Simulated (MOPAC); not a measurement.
# AlNH2Cl2 (SMILES [NH2][Al]([Cl])[Cl]) at PM6

Aim: the vertical ionisation energy of AlNH2Cl2 at PM6, from 2 runs. 

Program for the calculation: MOPAC 23.2.5.

7 further runs of the same task are left out: 7 set aside as unsound or not needed.

## Step 1: The system as given

AlNH2Cl2 has 6 atoms, charge 0, and is taken as a singlet. SMILES: `[NH2][Al]([Cl])[Cl]`. Geometry: optimised at PM6.

Bond lengths: N1–Al2 1.751 Å, Al2–Cl3 2.075 Å, Al2–Cl4 2.075 Å, N1–H5 1.025 Å, N1–H6 1.025 Å. Angles: N1–Al2–Cl3 120.9°, N1–Al2–Cl4 120.9°, Cl3–Al2–Cl4 118.2°, Al2–N1–H5 118.0°, Al2–N1–H6 118.0°, H5–N1–H6 109.9°.

## Step 2: Vibrational wavenumbers at PM6

File calc.mop:

```
PM6 THERMO FORCE AUX(PRECISION=6) THREADS=1
PM6 frequencies

N     -0.246674 1     1.025014 1    -0.000194 1
Al     0.102972 1    -0.689749 1     0.059480 1
Cl     1.554625 1    -1.436341 1     1.340682 1
Cl    -0.993971 1    -2.039451 1    -1.072306 1
H      0.484070 1     1.676744 1     0.303628 1
H     -0.717052 1     1.392047 1    -0.833862 1
```

Started as:

```console
$ mopac calc.mop
```

calc.out:

```text
MOPAC v23.2.5
PM6 CALCULATION RESULTS
[...]
           Empirical Formula: H2 N Al Cl2  =     6 atoms
      MOLECULAR POINT GROUP   :   Cs
[...]
 DIPOLE           X         Y         Z       TOTAL
 POINT-CHG.    -3.027    -0.029    -0.993     3.186
 HYBRID         0.138    -0.018    -0.607     0.623
 SUM           -2.890    -0.047    -1.601     3.304
          GRADIENT NORM =   0.06156
[...]
          ZERO POINT ENERGY      17.016 KCAL/MOL
[...]
 FREQUENCY           140.87         Al2 -- Cl4         +20.7% (206.8%)      0.2%
[...]
 FREQUENCY           160.37         N 1 -- Al2         +39.6% (385.8%)      0.0%
[...]
 FREQUENCY          1059.97         N 1 -- H 5         +45.2% ( 81.1%)      9.3%
[...]
 FREQUENCY          1598.14         N 1 -- H 6         +47.5% ( 60.6%)      2.1%
[...]
 FREQUENCY          2803.67         N 1 -- H 6         +49.6% ( 71.8%)     98.0%
[...]
 FREQUENCY          2819.38         N 1 -- H 6         +49.8% ( 69.8%)     96.9%
[...]
   TEMP. (K)   PARTITION FUNCTION   H.O.F.    ENTHALPY  HEAT CAPACITY ENTROPY
                                   KCAL/MOL   CAL/MOLE    CAL/K/MOL  CAL/K/MOL
 298.00  VIB.     0.9070D+01                  1751.8908    11.1363    10.2605
         ROT.     0.2271D+06                   888.2803     2.9808    27.4894
         INT.     0.2060D+07                  2640.1711    14.1171    37.7499
         TRA.     0.1175D+28                  1480.4672     4.9680    40.1040
         TOT.                      -99.693    4120.6383    19.0851    77.8539
 200.00  VIB.     0.3399D+01                   792.6687     8.2979     6.3949
         ROT.     0.1249D+06                   596.1613     2.9808    26.3007
[...]
           FORCE CONSTANT IN CARTESIAN COORDINATES (Millidynes/A)
    ATOM   CHEMICAL       X               Y               Z
   NUMBER   SYMBOL  FORCE CONSTANT  FORCE CONSTANT  FORCE CONSTANT
      1       N        7.570247        6.310441        1.311478
      2      Al        7.316014        5.714655        0.692441
      3      Cl        1.218529        3.091764        0.067369
      4      Cl        1.216741        3.082540        0.078381
      5       H        1.778038        3.150841        0.605560
      6       H        1.779455        3.260872        0.494112
[...]
 * JOB ENDED NORMALLY *
[...]
```

It took 0.14 s on 1 thread of Arm Neoverse V1, shared host.

## Step 3: The doublet cation: the energy at PM6

File run.mop:

```
PM6 UHF 1SCF DOUBLET DISP CHARGE=1 AUX(PRECISION=6) T=10M THREADS=1
PM6 energy

N     -0.246674 +1     1.025014 +1    -0.000194 +1
Al     0.102972 +1    -0.689749 +1     0.059480 +1
Cl     1.554625 +1    -1.436341 +1     1.340682 +1
Cl    -0.993971 +1    -2.039451 +1    -1.072306 +1
H      0.484070 +1     1.676744 +1     0.303628 +1
H     -0.717052 +1     1.392047 +1    -0.833862 +1
```

Started as:

```console
$ mopac run.mop
```

run.out, cut to the lines that bear on the results:

```text
MOPAC v23.2.5
PM6 CALCULATION RESULTS
[...]
           Empirical Formula: H2 N Al Cl2  =     6 atoms
      MOLECULAR POINT GROUP   :   Cs
[...]
     SCF FIELD WAS ACHIEVED
[...]
                              SUM =        129.83062 KCAL/MOL = FINAL HEAT OF FORMATION
          TOTAL ENERGY            =       -761.07627 EV
          ELECTRONIC ENERGY       =      -1814.09027 EV
          CORE-CORE REPULSION     =       1053.01400 EV
          COSMO AREA              =        124.63 SQUARE ANGSTROMS
          COSMO VOLUME            =        113.42 CUBIC ANGSTROMS
          IONIZATION POTENTIAL    =         15.475798 EV
          ALPHA SOMO LUMO (EV)    =        -15.503 -5.182
          BETA  SOMO LUMO (EV)    =        -15.476 -9.430
          NO. OF ALPHA ELECTRONS  =         12
          NO. OF BETA  ELECTRONS  =         11
          MOLECULAR WEIGHT        =        113.9100         POINT GROUP:  Cs
[...]
                             CARTESIAN COORDINATES
   1    N       -0.246674000     1.025014000    -0.000194000
   2   Al        0.102972000    -0.689749000     0.059480000
   3   Cl        1.554625000    -1.436341000     1.340682000
   4   Cl       -0.993971000    -2.039451000    -1.072306000
   5    H        0.484070000     1.676744000     0.303628000
   6    H       -0.717052000     1.392047000    -0.833862000
           Empirical Formula: H2 N Al Cl2  =     6 atoms
      MOLECULAR POINT GROUP   :   Cs
[...]
              NET ATOMIC CHARGES AND DIPOLE CONTRIBUTIONS
  ATOM NO.   TYPE          CHARGE      No. of ELECS.   s-Pop       p-Pop       d-Pop
    1          N          -0.039625        5.0396     1.50259     3.53703
    2         Al           0.872008        2.1280     0.81587     1.24829     0.06384
    3         Cl          -0.201289        7.2013     1.99031     5.20657     0.00441
    4         Cl          -0.201282        7.2013     1.99031     5.20657     0.00441
    5          H           0.285103        0.7149     0.71490
    6          H           0.285084        0.7149     0.71492
 DIPOLE           X         Y         Z       TOTAL
 POINT-CHG.    -1.183     9.724    -1.183     9.866
 HYBRID         0.039     0.381    -0.137     0.407
 SUM           -1.143    10.105    -1.319    10.254
[...]
                    (S**2)  =    0.758499
[...]
 * JOB ENDED NORMALLY *
[...]
```

Run time: 0.04 s. Hardware: 1 thread of Arm Neoverse V1, shared host.

## Step 4: Outcome

Level: PM6.

```
                                          quantity           value
                     run 2, PM6: heat of formation  -99.7 kcal/mol
            run 2, PM6: lowest harmonic wavenumber        141 cm⁻¹
           run 2, PM6: highest harmonic wavenumber       2819 cm⁻¹
                     run 2, PM6: zero-point energy     71.2 kJ/mol
                      doublet cation: total energy    -27.96904 Eh
        doublet cation: HOMO energy (over α and β)       -15.48 eV
        doublet cation: LUMO energy (over α and β)        -9.43 eV
                 doublet cation: heat of formation  129.8 kcal/mol
                              doublet cation: ⟨S²⟩           0.758
vertical ionisation energy (to the doublet cation)        9.953 eV
```

In words: The vertical ionisation energy comes to 9.95 eV (230 kcal/mol). All 12 modes (run 2, PM6) are real, so the shape is a minimum at this level.
